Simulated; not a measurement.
# BRu3: from a guess to a relaxed structure, part 2 of 2

Where does this trial cell of BRu3 go when cell and atoms are let free?

DFT PBE, scalar-relativistic, plane waves, PAW.

## Step 4: Spin check on a coarse mesh

File input.yaml:

```yaml
crystal:
  lattice:
    - [4.4642760202, 0.0, 0.0]
    - [-2.2321380101, 3.866176443, 0.0]
    - [0.0, 0.0, 3.9422200588]
  atoms:
    - { symbol: B, position: [0.0, 0.0, 0.0] }
    - { symbol: Ru, position: [0.3333333333, 0.6666666667, 0.5], spin: 1.0 }
    - { symbol: Ru, position: [0.6666666667, 0.3333333333, 0.5], spin: 1.0 }
    - { symbol: Ru, position: [0.0, 0.0, 0.5], spin: 1.0 }
basis:
  ecutwfc: 420
kpoints:
  mp_grid: { grid: [6, 6, 4] }
hamiltonian:
  xc: pbe
scf:
  occupations: { method: gaussian, width: 0.1 }
  lower_state_search: "off"
output:
  forces: true
  stress: true
  eigenvalues: true
  populations: true
magnetization:
  spin_polarized: true
```

Run with:

```console
dft run input.yaml --threads 1 --pin off --max-ram 2560MiB --backend cpu --events-out ev --progress --plain --runs-dir out
```

Output (excerpt; [...] marks lines left out):

```text
[...]
SCF converged after 25 iterations
Magnetization: 0.2492 μB (25.6246 up, 25.3754 down)
Absolute magnetization: 0.2563 μB (∫|ρ↑−ρ↓|, with the PAW one-centre terms)
Spin contamination: 0.0029 ħ² per cell (⟨S²⟩ above its minimum at these occupations)
Per-site moments (μB) at R_I (Å): [(-0.0009999635937153724, 0.8130828871275), (0.09525095227485628, 1.0631985218248474), (0.09525095227485643, 1.0631985218248474), (0.022212299051365063, 0.8130828871275)]
Free energy (F): -17785.608487 eV
[...]
E sigma→0 (E₀):  -17785.591432 eV
Entropy (-TS):   -0.034111 eV (-8.528 meV/atom)
Fermi energy:    13.482944 eV
[...]
--- Forces (eV/Å), atoms counted from 1 ---
  atom   1  B      0.00000000    -0.00000000     0.00000000
  atom   2  Ru    -0.00000000    -0.00000000     0.00000000
  atom   3  Ru     0.00000000     0.00000000     0.00000000
  atom   4  Ru    -0.00000000    -0.00000000     0.00000000
[...]
--- Stress (GPa, compression-positive) ---
        0.214924       0.000000       0.000000
       -0.000000       0.214924       0.000000
        0.000000       0.000000       0.115567
  P = ⅓ Tr σ = 0.1818 GPa (1.818 kbar)
--- Band table (eV; the first three rows and the last of 42) ---
[...]
--- Löwdin populations: 4 sites ---
  site symbol       q [e]    m [muB]
     0      B      3.4374    -0.0048
     1     Ru     15.7408     0.1107
     2     Ru     15.7408     0.1107
     3     Ru     15.8998     0.0329
  spilling = 0.003550 (of n_electrons = 51.000000)
```

Wall time 12 s (1 thread of Intel Xeon Platinum 8259CL at 2.50GHz (Skylake/Cascade Lake), shared host); peak memory 0.4 GiB.

Site by site:

```csv
atom,moment in the atom's sphere (μB),Löwdin electrons
B1,0.00,3.44
Ru2,0.10,15.74
Ru3,0.10,15.74
Ru4,0.02,15.90
```

The Löwdin counts miss 0.18 of the 51 electrons, which the atomic orbitals do not span, so they are no charges.

The same cell is solved with trial moments on Ru. The largest site moment that stays is 0.10 μB and the cell's total 0.25 μB. The workflow keeps spin only above 0.25 μB on a site, so the next run goes without spin.

## Step 5: Full relaxation

The end of the coarse run is made exact in the group found at a tolerance of 0.06 Å and reduced to its primitive cell.

File input.yaml:

```yaml
crystal:
  lattice:
    - [4.4642760202, 0.0, 0.0]
    - [-2.2321380101, 3.866176443, 0.0]
    - [0.0, 0.0, 3.9422200588]
  atoms:
    - { symbol: B, position: [0.0, 0.0, 0.0] }
    - { symbol: Ru, position: [0.3333333333, 0.6666666667, 0.5] }
    - { symbol: Ru, position: [0.6666666667, 0.3333333333, 0.5] }
    - { symbol: Ru, position: [0.0, 0.0, 0.5] }
basis:
  ecutwfc: 420
kpoints:
  mp_grid: { grid: [12, 12, 12] }
hamiltonian:
  xc: pbe
scf:
  occupations: { method: gaussian, width: 0.1 }
output:
  forces: true
  stress: true
  eigenvalues: true
relax:
  adjacent_minimum: "off"
  f_tol: 0.01
  max_steps: 80
  cell: { stress_tol: 0.05 }
```

Run with:

```console
dft run input.yaml --threads 1 --pin off --max-ram 2560MiB --backend cpu --events-out ev --progress --plain --runs-dir out
```

Output (excerpt; [...] marks lines left out):

```text
Warning: RAYON_NUM_THREADS=1 ignored (pool sized by the plan → 1); use --threads N
[...]
Pseudopotentials: kind: paw
Pseudopotential: B, paw, valence charge 3, recommended cutoff 420 eV (normal), B.paw
Pseudopotential: Ru, paw, valence charge 16, recommended cutoff 420 eV (normal), Ru.paw
Functional definition: PBE
[...]
Crystal: 4 atoms, lattice volume = 68.041 Å³
Basis set: ecut = 420 eV, 1339 PW (Γ), exchange–correlation on 60×60×54 points (8 copies of the dense FFT grid, shifted against one another)
Bands: 31, of which v1, the nominal top of the filled ones, is band 26 counted from 1 (25 counted from 0)
Symmetry: 24 space group operations
Space group: P6/mmm (ITA 191), of the structure as read, at distance tolerance 4.1e-5 Å
k-points: 133 of 1728
[...]
SCF iter   1: F=—  HF=-17785.594160 eV  |F-HF|=—  |Δ(HF+E_count)|=         —  Δρ=1.72e-2  dr2=2.71e-1  ethr=1.77e-3  ⟨swp⟩=5.0  Hψ=14643  notcnv=0
[...]
  atom   4  Ru     0.00000000     0.00000000     0.00000000
[...]
--- Stress (GPa, compression-positive) ---
       -0.018004       0.000000       0.000000
        0.000000      -0.018004       0.000000
        0.000000       0.000000       0.040158
  P = ⅓ Tr σ = 0.0014 GPa (0.014 kbar)
--- Band table (eV; the first three rows and the last of 133) ---
[...]
--- Relaxed structure (3 steps of the walk, 3 accepted, 1 SCFs on fresh bases) ---
  F+E_penalty+E_count = -17785.57558560 eV   max|allowed force component| = 9.252e-18 eV/Å   (the final SCF, on the basis selected at the relaxed cell)
  cell:  # Å, volume = 68.5979 Å³
    - [4.46109822382489, -1.404027910238345e-34, 0.0]
    - [-2.230549111912445, 3.8634243906099925, 0.0]
    - [0.0, 0.0, 3.9801237743515387]
  atoms:
    - { symbol: B, position: [-2.524686887426674e-35, -9.599736462407411e-36, 0.0] }
    - { symbol: Ru, position: [0.3333333333333334, 0.666666666666667, 0.5] }
    - { symbol: Ru, position: [0.6666666666666669, 0.3333333333333334, 0.5] }
    - { symbol: Ru, position: [1.1436357607783077e-35, 8.043022441476479e-36, 0.5] }
```

Wall time 56 s (1 thread of Intel Xeon Platinum 8259CL at 2.50GHz (Skylake/Cascade Lake), shared host); peak memory 0.52 GiB.

Step by step:

```csv
step,energy from step 1 (eV/cell),largest force component (eV/Å),pressure (GPa),volume (Å³)
1,0.0000,0.0000,0.77,68.04
2,-0.0027,0.0000,0.14,68.40
3,-0.0039,0.0000,0.00,68.60
4,-0.0042,0.0000,0.00,68.60
```

Step 1 is the start. Step 4 repeats the geometry before it on a plane-wave basis chosen anew for that cell, so its energy need not be comparable with the rows above.

|  | before | after | change |
| --- | --- | --- | --- |
| a (Å) | 4.464 | 4.461 | -0.1 % |
| b (Å) | 4.464 | 4.461 | -0.1 % |
| c (Å) | 3.942 | 3.980 | +1.0 % |
| volume (Å³/atom) | 17.01 | 17.15 | +0.8 % |
| shortest distance (Å) | 1.971 | 1.990 | +1.0 % |
| space group (0.01 Å) | P6/mmm | P6/mmm | same |

Forces and stress were held to the start's 24 operations: a distortion of lower symmetry was not tested.

## Step 6: A further run, with the input changed

File input.yaml:

```yaml
crystal:
  lattice:
    - [4.4610982238, 0.0, 0.0]
    - [-2.2305491119, 3.8634243906, 0.0]
    - [0.0, 0.0, 3.9801237744]
  atoms:
    - { symbol: B, position: [0.0, 0.0, 0.0] }
    - { symbol: Ru, position: [0.3333333333, 0.6666666667, 0.5] }
    - { symbol: Ru, position: [0.6666666667, 0.3333333333, 0.5] }
    - { symbol: Ru, position: [0.0, 0.0, 0.5] }
basis:
  ecutwfc: 420
kpoints:
  mp_grid: { grid: [12, 12, 12] }
hamiltonian:
  xc: pbe
scf:
  occupations: { method: fermi_dirac, width: 0.3 }
  n_extra_bands: 0
  max_iter: 50
output:
  forces: true
  eigenvalues: true
  stress: true
```

Run with:

```console
dft run input.yaml --threads 1 --pin off --max-ram 2560MiB --backend cpu --events-out ev --progress --plain --runs-dir out
```

Output:

```text
Error: inconsistent input (scf.n_extra_bands, scf.occupations.method): n_bands = 26 leaves no empty band above the 26 bands per channel that the deck's 51 electrons occupy, and the occupations search for the Fermi level (a smearing at a finite width, or tetrahedra): a level found among occupied bands alone can fill a metal as an insulator; raise scf.n_extra_bands until at least 27 bands are solved (omitted, it auto-derives to 33) (see scf.n_extra_bands in the input reference)
```

Wall time 0.12 s (1 thread of Intel Xeon Platinum 8259CL at 2.50GHz (Skylake/Cascade Lake), shared host); peak memory 0.085 GiB.

## Step 7: Reading the log

Nothing was computed: the input was turned down at the start. Its message: «inconsistent input (scf.n_extra_bands, scf.occupations.method): n_bands = 26 leaves no empty band above the 26 bands per channel that the deck's 51 electrons occupy ...»

The suspect setting: scf.occupations.method is fermi_dirac; scf.occupations.width is 0.3; scf.n_extra_bands is 0. The band count leaves no room above the highest filled state.


## Step 8: Results

What follows sums up all 2 parts. Changes of volume or cell count from the first structure of part 1.

```
                              quantity                                                                       value
symmetry at the end (tolerance 0.05 Å)                                                space group P6/mmm (No. 191)
                     conventional cell  a = 4.461 Å, b = 4.461 Å, c = 3.980 Å, α = 90.00°, β = 90.00°, γ = 120.00°
                                volume                                                               17.15 Å³/atom
              energy over the elements                                                               +1.61 eV/atom
                       gap on the mesh                                                                none (metal)
```

The space group P6/mmm (No. 191) is kept, and the volume per atom grows by 25.5 % from the first guess. The formation energy is positive, so the separate elements lie lower. No finished test with a distortion of lower symmetry is shown, so the end may be a saddle point. Other magnetic orders were not searched.
